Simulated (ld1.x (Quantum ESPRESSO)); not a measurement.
# Neodymium: generating and testing an RRKJ potential

Aim: build the potential from the settings below, then test how well it stands in for the atom: other configurations, scattering, ghost states and the plane-wave cutoff that it needs.

Program: ld1.x (Quantum ESPRESSO) 7.5. Reference atom: PBE, scalar-relativistic, spherical and spin-unpolarised. All values are calculated.

### 1 Starting point

The settings as typed:

```json
{
  "element": "neodymium (Nd, Z = 60)",
  "type": "norm-conserving RRKJ (Kleinman–Bylander form)",
  "frozen core": "[Xe]",
  "valence charge": "6",
  "reference configuration": "4f4 5d0 6s1 6p1",
  "partial waves": "6p (bound): rc 4.20 bohr; 5d (bound, empty): rc 3.85 bohr; 4f (bound): rc 1.55 bohr; 6s (bound): rc 2.70 bohr",
  "local potential": "the s channel",
  "core correction": "a·sin(br)/r model core, default radius (core density twice the valence density)"
}
```

The nodes and maxima of the atom's own shells, from an earlier all-electron run, set the scale for the radii.

All-electron outer shells of the reference configuration (PBE, scalar-relativistic, ld1.x):

```csv
shell,level (eV),outermost node (bohr),outermost maximum (bohr)
5s,-41.70,0.72,1.32
5p,-23.31,0.77,1.50
6s,-4.16,1.77,3.74
4f,-2.93,–,0.67
5d,-2.83,0.88,2.18
6p,-1.78,2.12,4.98
```

### 2 The generation run

File Nd.in:

```
 &input
   title='Nd', zed=60., rel=1, dft='PBE', iswitch=3,
   config='[Xe] 4f4 5d0 6s1 6p1',
   nld=4, rlderiv=4.55, eminld=-2.0, emaxld=5.0, deld=0.02
 /
 &inputp
   pseudotype=2, tm=.false., lloc=0,
   nlcc=.true.,
   file_pseudopw='Nd.UPF', file_wfcaegen='ae.wfc', file_wfcncgen='nc.wfc', file_beta='beta', file_chi='chi'
 /
4
6P  2  1   1.00   0.00  4.20  4.20  0.0
5D  3  2   0.00   0.00  3.85  3.85  0.0
4F  4  3   4.00   0.00  1.55  1.55  0.0
6S  1  0   1.00   0.00  2.70  2.70  0.0
 &test
   configts(1)='4f4 5d0 6s1 6p1'
 /
```

The run is started by

```
$ ld1.x < Nd.in > Nd.out
```

What the program wrote to Nd.out (without the banner and most projector matrices):

```text
     Program LD1 v.7.5
     --------------------------- All-electron run ----------------------------

     Nd
     scalar relativistic calculation

     atomic number is 60.00
     dft =PBE   lsd =0 sic =0 latt =0  beta=0.20 tr2=1.0E-14
     Exchange-correlation= PBE
                           (   1   4   3   4   0   0   0)
     mesh =1257 r(mesh) = 100.04854 a.u. xmin = -7.00 dx = 0.01250
     1 Ry =  13.60569312 eV, c = 137.03599908

     n l     nl                  e(Ry)          e(Ha)          e(eV)
     1 0     1S 1( 2.00)     -3190.2064     -1595.1032    -43404.9689
     2 0     2S 1( 2.00)      -516.0648      -258.0324     -7021.4189
     2 1     2P 1( 6.00)      -461.3163      -230.6582     -6276.5285
     3 0     3S 1( 2.00)      -112.0286       -56.0143     -1524.2270
     3 1     3P 1( 6.00)       -94.7652       -47.3826     -1289.3457
     4 0     4S 1( 2.00)       -22.3472       -11.1736      -304.0498
     4 1     4P 1( 6.00)       -16.6945        -8.3472      -227.1399
     3 2     3D 1(10.00)       -70.8265       -35.4133      -963.6437
     5 0     5S 1( 2.00)        -3.0646        -1.5323       -41.6953
     5 1     5P 1( 6.00)        -1.7131        -0.8565       -23.3072
     4 2     4D 1(10.00)        -8.6618        -4.3309      -117.8497
     4 3     4F 1( 4.00)        -0.2155        -0.1078        -2.9326
     5 2     5D 1( 0.00)        -0.2081        -0.1041        -2.8319
     6 0     6S 1( 1.00)        -0.3061        -0.1530        -4.1646
     6 1     6P 1( 1.00)        -0.1308        -0.0654        -1.7798

     final scf error:  9.2E-15 reached in  39 iterations

     Etot =  -19247.805062 Ry,   -9623.902531 Ha, -261879.728971 eV

     Ekin =   20486.930464 Ry,   10243.465232 Ha,  278738.888920 eV
     Encl =  -46743.928600 Ry,  -23371.964300 Ha, -635983.547893 eV
     Eh   =    7453.384596 Ry,    3726.692298 Ha,  101408.463544 eV
     Exc  =    -444.191522 Ry,    -222.095761 Ha,   -6043.533542 eV

     normalization and overlap integrals

     s(1S/1S) =  1.000000  <r> =   0.0236  <r2> =    0.0008  r(max) =   0.0151
     s(2S/2S) =  1.000000  <r> =   0.1010  <r2> =    0.0120  r(max) =   0.0857
     s(2P/2P) =  1.000000  <r> =   0.0888  <r2> =    0.0096  r(max) =   0.0693
     s(3S/3S) =  1.000000  <r> =   0.2663  <r2> =    0.0810  r(max) =   0.2449
     s(3P/3P) =  1.000000  <r> =   0.2645  <r2> =    0.0811  r(max) =   0.2389
     s(4S/4S) =  1.000000  <r> =   0.6073  <r2> =    0.4161  r(max) =   0.5659
     s(4P/4P) =  1.000000  <r> =   0.6432  <r2> =    0.4703  r(max) =   0.5875
     s(3D/3D) =  1.000000  <r> =   0.2417  <r2> =    0.0688  r(max) =   0.1956
     s(5S/5S) =  1.000000  <r> =   1.4726  <r2> =    2.4389  r(max) =   1.3240
     s(5P/5P) =  1.000000  <r> =   1.7250  <r2> =    3.3803  r(max) =   1.5003
     s(4D/4D) =  1.000000  <r> =   0.7071  <r2> =    0.5803  r(max) =   0.6176
     s(4F/4F) =  1.000000  <r> =   1.1169  <r2> =    1.7694  r(max) =   0.6657
     s(5D/5D) =  1.000000  <r> =   3.1377  <r2> =   12.1227  r(max) =   2.1829
     s(6S/6S) =  1.000000  <r> =   4.3549  <r2> =   21.4859  r(max) =   3.7365
     s(6P/6P) =  1.000000  <r> =   5.8867  <r2> =   39.4753  r(max) =   4.9811

     ------------------------ End of All-electron run ------------------------

     --------------------- Generating NC pseudopotential ---------------------

      Generating local pot.: lloc=0, matching radius rcloc =   2.7000

      Computing core charge for nlcc:

       r > 2.80 : true rho core
       r < 2.80 : rho core = a sin(br)/r    a=   0.77  b=   0.98

      Integrated core pseudo-charge :   2.69

      Wfc   6P  rcut= 4.181  Estimated cut-off energy=        9.76 Ry
      This function has    0 nodes for 0 < r <    4.181

      Wfc   5D  rcut= 3.879  Estimated cut-off energy=       15.57 Ry
      This function has    0 nodes for 0 < r <    3.879

      Wfc   4F  rcut= 1.538  Estimated cut-off energy=      125.27 Ry
      This function has    0 nodes for 0 < r <    1.538

     ------------------- End of pseudopotential generation -------------------

     [... the all-electron block is printed once more ...]


     Computing logarithmic derivative in   4.53545
     Message from routine compute phi:
     negative determinant

      ld=  -0.172134 f2ae  0.071117 faenor  0.588763
     Computing logarithmic derivative in   4.53545
     Computing the partial wave expansion
       no projector for channel:   0
     R is outside the sphere for l=    1 j= 0.00
     R is outside the sphere for l=    2 j= 0.00
     R is outside the sphere for l=    3 j= 0.00

     ---------------------- Testing the pseudopotential ----------------------

     Nd
     scalar relativistic calculation

     atomic number is 60.00   valence charge is  6.00
     dft =PBE   lsd =0 sic =0 latt =0  beta=0.20 tr2=1.0E-14
     mesh =1257 r(mesh) = 100.04854 xmin = -7.00 dx = 0.01250

     n l     nl             e AE (Ry)        e PS (Ry)    De AE-PS (Ry)
     4 3     4F   1( 4.00)       -0.21554       -0.21554        0.00000
     3 2     5D   1( 0.00)       -0.20814       -0.20814        0.00000
     1 0     6S   1( 1.00)       -0.30609       -0.30609       -0.00000
     2 1     6P   1( 1.00)       -0.13081       -0.13081        0.00000

     eps = 1.5E-15  iter =  6

     Etot =  -19247.805062 Ry,   -9623.902531 Ha, -261879.728971 eV
     Etotps =   -18.520111 Ry,      -9.260056 Ha,    -251.978948 eV

     Ekin =      68.293682 Ry,      34.146841 Ha,     929.182876 eV
     Encl =     -32.390345 Ry,     -16.195172 Ha,    -440.693088 eV
     Ehrt =      16.883591 Ry,       8.441796 Ha,     229.712959 eV
     Ecxc =      -6.824954 Ry,      -3.412477 Ha,     -92.858226 eV
     (Ecc =      -1.408083 Ry,      -0.704041 Ha,     -19.157939 eV)
     Epseu=     -64.482086 Ry,     -32.241043 Ha,    -877.323468 eV

     ---------------------- End of pseudopotential test ----------------------
```

Wall time 2.4 s (1 thread of Neoverse-V1, shared host). This counts the later configuration tests of the new file too.

All-electron and pseudo partial waves u(r) = r·R(r), from the program's wave files:

| r (bohr) | 5d AE | 5d PS |
| --- | --- | --- |
| 0.210 | 0.1182 | 0.0024 |
| 0.420 | -0.1976 | 0.0181 |
| 0.630 | -0.2190 | 0.0571 |
| 0.840 | -0.0408 | 0.1226 |
| 1.050 | 0.1653 | 0.2112 |
| 1.260 | 0.3349 | 0.3131 |
| 1.470 | 0.4556 | 0.4151 |
| 1.680 | 0.5322 | 0.5041 |
| 1.890 | 0.5740 | 0.5701 |
| 2.100 | 0.5906 | 0.6083 |
| 2.310 | 0.5897 | 0.6191 |
| 2.520 | 0.5773 | 0.6078 |
| 2.730 | 0.5577 | 0.5820 |
| 2.940 | 0.5338 | 0.5492 |
| 3.150 | 0.5076 | 0.5152 |
| 3.360 | 0.4807 | 0.4834 |
| 3.570 | 0.4539 | 0.4545 |
| 3.780 | 0.4279 | 0.4279 |
| 3.990 | 0.4025 | 0.4025 |
| 4.200 | 0.3780 | 0.3780 |
| 4.410 | 0.3542 | 0.3542 |
| 4.620 | 0.3312 | 0.3312 |
| 4.830 | 0.3092 | 0.3092 |
| 5.040 | 0.2880 | 0.2880 |
| 5.250 | 0.2678 | 0.2678 |
| 5.460 | 0.2486 | 0.2486 |

### 3 Transferability test

File Nd.test.in:

```
 &input
   title='Nd', zed=60., rel=1, dft='PBE', iswitch=2,
   config='[Xe] 4f4 5d0 6s1 6p1'
 /
 &test
   file_pseudo='Nd.UPF', nconf=8,
   configts(1)='4f4 5d0 6s1 6p1',
   configts(2)='4f4 5d0 6s2 6p0',
   configts(3)='4f4 5d0 6s1 6p0',
   configts(4)='4f4 5d0 6s0 6p0',
   configts(5)='4f5 5d0 6s0 6p0',
   configts(6)='4f4 5d0 6s0 6p2',
   configts(7)='4f2 5d0 6s0 6p0',
   configts(8)='4f3 5d0 6s2 6p0'
 /
```

The run is started by

```
$ ld1.x < Nd.test.in > Nd.test.out
```

Nd.test.out, the pseudopotential blocks, each with the warnings that came before it:

```text
     ---------------------- Testing the pseudopotential ----------------------

     Nd
     scalar relativistic calculation

     atomic number is 60.00   valence charge is  6.00
     dft =PBE   lsd =0 sic =0 latt =0  beta=0.20 tr2=1.0E-14
     mesh =1257 r(mesh) = 100.04854 xmin = -7.00 dx = 0.01250

     n l     nl             e AE (Ry)        e PS (Ry)    De AE-PS (Ry)
     4 3     4F   1( 4.00)       -0.21554       -0.21554        0.00000
     3 2     5D   1( 0.00)       -0.20814       -0.20814       -0.00000
     1 0     6S   1( 1.00)       -0.30609       -0.30609       -0.00000
     2 1     6P   1( 1.00)       -0.13081       -0.13081       -0.00000

     eps = 1.0E-14  iter = 18

     Etot =  -19247.805062 Ry,   -9623.902531 Ha, -261879.728970 eV
     Etotps =   -18.520111 Ry,      -9.260055 Ha,    -251.978946 eV

     Ekin =      68.293683 Ry,      34.146842 Ha,     929.182894 eV
     Encl =     -32.390345 Ry,     -16.195173 Ha,    -440.693095 eV
     Ehrt =      16.883592 Ry,       8.441796 Ha,     229.712965 eV
     Ecxc =      -6.824954 Ry,      -3.412477 Ha,     -92.858227 eV
     (Ecc =      -1.408083 Ry,      -0.704041 Ha,     -19.157939 eV)
     Epseu=     -64.482087 Ry,     -32.241043 Ha,    -877.323482 eV

     ---------------------- End of pseudopotential test ----------------------

     BEWARE! Errors in PS-KS equations
     Warning: n=1, l=0 expected 0 nodes, found 1
     Warning: n=2, l=1 expected 0 nodes, found 2
     Warning: n=3, l=2 expected 0 nodes, found 2
     ---------------------- Testing the pseudopotential ----------------------

     Nd
     [...]
     n l     nl             e AE (Ry)        e PS (Ry)    De AE-PS (Ry)
     4 3     4F   1( 4.00)       -0.12871       -0.03480       -0.09390  !
     3 2     5D   1( 0.00)       -0.14092       -0.14092        0.00000
     1 0     6S   1( 2.00)       -0.25737       -0.25894        0.00157
     2 1     6P   1( 0.00)       -0.09054       -0.09054        0.00000

     eps = 3.2E-15  iter = 22

     Etot =  -19247.976098 Ry,   -9623.988049 Ha, -261882.056035 eV
     Etotps =    -2.065171 Ry,      -1.032586 Ha,     -28.098090 eV
     dEtot_ae =      -0.171036 Ry
     dEtot_ps =      16.454939 Ry,   Delta E=     -16.625975 Ry

     [...]
     ---------------------- End of pseudopotential test ----------------------

     ---------------------- Testing the pseudopotential ----------------------

     Nd
     [...]
     n l     nl             e AE (Ry)        e PS (Ry)    De AE-PS (Ry)
     4 3     4F   1( 4.00)       -0.56207       -0.55082       -0.01125  !
     3 2     5D   1( 0.00)       -0.53759       -0.53471       -0.00288
     1 0     6S   1( 1.00)       -0.60255       -0.60177       -0.00079
     2 1     6P   1( 0.00)       -0.38499       -0.38523        0.00024

     eps = 3.1E-15  iter = 19

     Etot =  -19247.549946 Ry,   -9623.774973 Ha, -261876.257938 eV
     Etotps =   -18.264827 Ry,      -9.132413 Ha,    -248.505628 eV
     dEtot_ae =       0.255116 Ry
     dEtot_ps =       0.255284 Ry,   Delta E=      -0.000168 Ry

     [...]
     ---------------------- End of pseudopotential test ----------------------

     ---------------------- Testing the pseudopotential ----------------------

     Nd
     [...]
     n l     nl             e AE (Ry)        e PS (Ry)    De AE-PS (Ry)
     4 3     4F   1( 4.00)       -1.07123       -1.07923        0.00800  !
     3 2     5D   1( 0.00)       -0.99726       -0.99745        0.00019
     1 0     6S   1( 0.00)       -0.98448       -0.98883        0.00435
     2 1     6P   1( 0.00)       -0.70745       -0.71026        0.00281

     eps = 4.2E-15  iter = 10

     Etot =  -19246.757139 Ry,   -9623.378569 Ha, -261865.471244 eV
     Etotps =   -17.471679 Ry,      -8.735840 Ha,    -237.714308 eV
     dEtot_ae =       1.047924 Ry
     dEtot_ps =       1.048432 Ry,   Delta E=      -0.000508 Ry

     [...]
     ---------------------- End of pseudopotential test ----------------------

     BEWARE! Errors in PS-KS equations
     ---------------------- Testing the pseudopotential ----------------------

     Nd
     [...]
     n l     nl             e AE (Ry)        e PS (Ry)    De AE-PS (Ry)
     4 3     4F   1( 5.00)       -0.21911       -0.06573       -0.15338  !
     3 2     5D   1( 0.00)       -0.40307       -0.40307        0.00000
     1 0     6S   1( 0.00)       -0.52008       -0.52008        0.00000
     2 1     6P   1( 0.00)       -0.32879       -0.32879        0.00000

     eps = 1.2E-24  iter =  4

     Etot =  -19247.361664 Ry,   -9623.680832 Ha, -261873.696223 eV
     Etotps =    -1.736749 Ry,      -0.868374 Ha,     -23.629674 eV
     dEtot_ae =       0.443399 Ry
     dEtot_ps =      16.783362 Ry,   Delta E=     -16.339963 Ry

     [...]
     ---------------------- End of pseudopotential test ----------------------

     BEWARE! Errors in PS-KS equations
     ---------------------- Testing the pseudopotential ----------------------

     Nd
     [...]
     n l     nl             e AE (Ry)        e PS (Ry)    De AE-PS (Ry)
     4 3     4F   1( 4.00)       -0.29599       -0.00095       -0.29505  !
     3 2     5D   1( 0.00)       -0.26891       -0.26891        0.00000
     1 0     6S   1( 0.00)       -0.34713       -0.34713        0.00000
     2 1     6P   1( 2.00)       -0.16395       -0.02310       -0.14085  !

     eps = 2.5E-15  iter = 27

     Etot =  -19247.625972 Ry,   -9623.812986 Ha, -261877.292326 eV
     Etotps =    -1.458072 Ry,      -0.729036 Ha,     -19.838073 eV
     dEtot_ae =       0.179090 Ry
     dEtot_ps =      17.062039 Ry,   Delta E=     -16.882949 Ry

     [...]
     ---------------------- End of pseudopotential test ----------------------

     ---------------------- Testing the pseudopotential ----------------------

     Nd
     [...]
     n l     nl             e AE (Ry)        e PS (Ry)    De AE-PS (Ry)
     4 3     4F   1( 2.00)       -3.65761       -4.00539        0.34778  !
     3 2     5D   1( 0.00)       -2.66043       -2.74629        0.08585  !
     1 0     6S   1( 0.00)       -2.22869       -2.22869        0.00000
     2 1     6P   1( 0.00)       -1.79880       -1.83373        0.03493  !

     eps = 8.5E-16  iter =  9

     Etot =  -19242.158684 Ry,   -9621.079342 Ha, -261802.906073 eV
     Etotps =   -12.465271 Ry,      -6.232635 Ha,    -169.598646 eV
     dEtot_ae =       5.646379 Ry
     dEtot_ps =       6.054840 Ry,   Delta E=      -0.408462 Ry

     [...]
     ---------------------- End of pseudopotential test ----------------------

     ---------------------- Testing the pseudopotential ----------------------

     Nd
     [...]
     n l     nl             e AE (Ry)        e PS (Ry)    De AE-PS (Ry)
     4 3     4F   1( 3.00)       -1.12236       -1.02279       -0.09958  !
     3 2     5D   1( 0.00)       -0.73900       -0.68077       -0.05823  !
     1 0     6S   1( 2.00)       -0.71219       -0.70204       -0.01015  !
     2 1     6P   1( 0.00)       -0.45753       -0.42130       -0.03623  !

     eps = 1.6E-16  iter = 17

     Etot =  -19247.374456 Ry,   -9623.687228 Ha, -261873.870276 eV
     Etotps =   -18.100087 Ry,      -9.050043 Ha,    -246.264224 eV
     dEtot_ae =       0.430606 Ry
     dEtot_ps =       0.420024 Ry,   Delta E=       0.010582 Ry

     [...]
     ---------------------- End of pseudopotential test ----------------------
```

3 tests gave no usable energy difference (4f4 5d0 6s2 6p0; 4f5 5d0 6s0 6p0; 4f4 5d0 6s0 6p2).

Excitation and ionisation energies from 4f4 5d0 6s1 6p1, with the error of the potential.

```tsv
valence configuration	charge	ΔE all-electron (eV)	error AE − PS (meV)
4f4 5d0 6s1 6p0	+1	3.471	-2.3
4f4 5d0 6s0 6p0	+2	14.258	-6.9
4f2 5d0 6s0 6p0	+4	76.823	-5557
4f3 5d0 6s2 6p0	+1	5.859	+144
```

### 4 Logarithmic derivatives

Taken from the files of the generation run. The phase is arctan(r·u′/u) with u = r·R, unwrapped, with energies in Ry. A pole is an energy at which the radial function vanishes at the test radius. The pseudo phase is shifted by a multiple of π to meet the all-electron one at the reference energy. Levels narrower than the energy grid can be missing from the poles. The last column is the largest difference on the grid between −1 and +1 Ry.

```tsv
channel	radius (bohr)	reference (Ry)	poles AE	poles PS	window around the reference with phases within 0.05 rad (Ry)	largest difference near zero (rad)
s	4.54	-0.31	0.23, 3.11	0.16, 0.84, 3.85	below 0.3	2.935
p	4.54	-0.13	-1.71, 0.80, 3.87	0.75, 3.23	-1.7 to 1.3	0.020
d	4.54	-0.21	-0.06, 1.93	-0.06, 2.27	below 0.5	0.433
f	4.54	-0.22	-0.20, 1.39, 3.74	-0.20, 1.89	below 0.2	0.613
```

Phases (rad) along the scan:

| E (Ry) | s AE | s PS | d AE | d PS |
| --- | --- | --- | --- | --- |
| -2.00 | 1.392 | 1.391 | 1.409 | 1.409 |
| -1.52 | 1.353 | 1.352 | 1.383 | 1.383 |
| -1.04 | 1.269 | 1.267 | 1.335 | 1.336 |
| -0.56 | 0.868 | 0.862 | 1.193 | 1.195 |
| -0.08 | -1.355 | -1.364 | -1.536 | -1.533 |
| 0.40 | -1.632 | -1.765 | -1.966 | -1.932 |
| 0.88 | -1.796 | -4.731 | -3.831 | -3.398 |
| 1.36 | -2.436 | -4.891 | -4.558 | -4.480 |
| 1.84 | -4.357 | -5.288 | -4.695 | -4.644 |
| 2.32 | -4.597 | -7.354 | -4.779 | -4.719 |
| 2.80 | -4.678 | -7.700 | -4.891 | -4.776 |
| 3.28 | -4.729 | -7.794 | -5.412 | -4.846 |
| 3.76 | -4.777 | -7.846 | -7.519 | -5.000 |
| 4.24 | -4.847 | -7.889 | -7.739 | -6.154 |
| 4.72 | -5.040 | -7.946 | -7.809 | -7.560 |

### 5 Plane-wave convergence, by spherical Bessel functions

This step uses the generator's waves and projectors in a separate script. Basis: spherical Bessel functions vanishing at 20 bohr, q² up to the cutoff; potential fixed at the reference.

All-electron valence levels (Ry): 6p -0.1308, 5d -0.2081, 4f -0.2155, 6s -0.3061. The lowest levels of each channel (Ry) by cutoff; the last column sums, over occupied levels, occupation times the distance from the level at 400 Ry. A positive value at high cutoff is not a bound level.

| cutoff (Ry) | p #1 | d #1 | f #1 | s #1 | Σ f·Δε (mRy) |
| --- | --- | --- | --- | --- | --- |
| 8 | -0.1308 | -0.2042 | 0.0682 | -0.3018 | 1139.5 |
| 18 | -0.1308 | -0.2081 | 0.0682 | -0.3056 | 1135.6 |
| 40 | -0.1308 | -0.2081 | 0.0682 | -0.3060 | 1135.2 |
| 60 | -0.1308 | -0.2081 | 0.0677 | -0.3061 | 1133.2 |
| 100 | -0.1308 | -0.2081 | -0.2140 | -0.3061 | 6.4 |
| 110 | -0.1308 | -0.2081 | -0.2143 | -0.3061 | 5.1 |
| 140 | -0.1308 | -0.2081 | -0.2154 | -0.3061 | 0.7 |
| 180 | -0.1308 | -0.2081 | -0.2155 | -0.3061 | 0.2 |
| 400 | -0.1308 | -0.2081 | -0.2156 | -0.3061 | 0.0 |

The sum stays within 10 mRy from 100 Ry and within 1 mRy from 140 Ry. The sum leaves out empty levels, which can need more. Ghost test: no level below the all-electron spectrum of its channel (p, d, f, s tested).

### 6 Outcome

```
                                                quantity                                              value
               cutoffs for 10 and 1 mRy, occupied levels                                  100 Ry and 140 Ry
                                            bound ghosts                                         none found
                            largest test error (AE − PS)  -5557 meV, for 4f2 5d0 6s0 6p0 (3 tests unsolved)
largest phase difference near zero energy, channels read                                          2.935 rad
```

In words: The worst unpolarised test, 4f2 5d0 6s0 6p0, is off by 5557 meV on 76.8 eV; by total energies transferability rates as poor. That test lies far up in energy; among those under 40 eV, nearer to bonding, the largest error is 144 meV. Of the tests 3 gave no usable energy difference, which is a warning in itself. It counts as hard, with 100 Ry needed at the looser tolerance. The slowest occupied level is 4f: taken alone it needs 120 Ry to come within 1 mRy, against 15 Ry for 6s. The Bessel-basis test finds no level below the valence levels. Of the channels read, s scatters worst near zero energy, by up to 2.94 rad. A step near π is an extra or missing state, not a misfit of shape. The pseudo curves have a pole with no partner nearby in the atom's: s at 0.84 Ry. At positive energy that is a spurious or a displaced resonance. All of this concerns the isolated atom, not yet a solid.
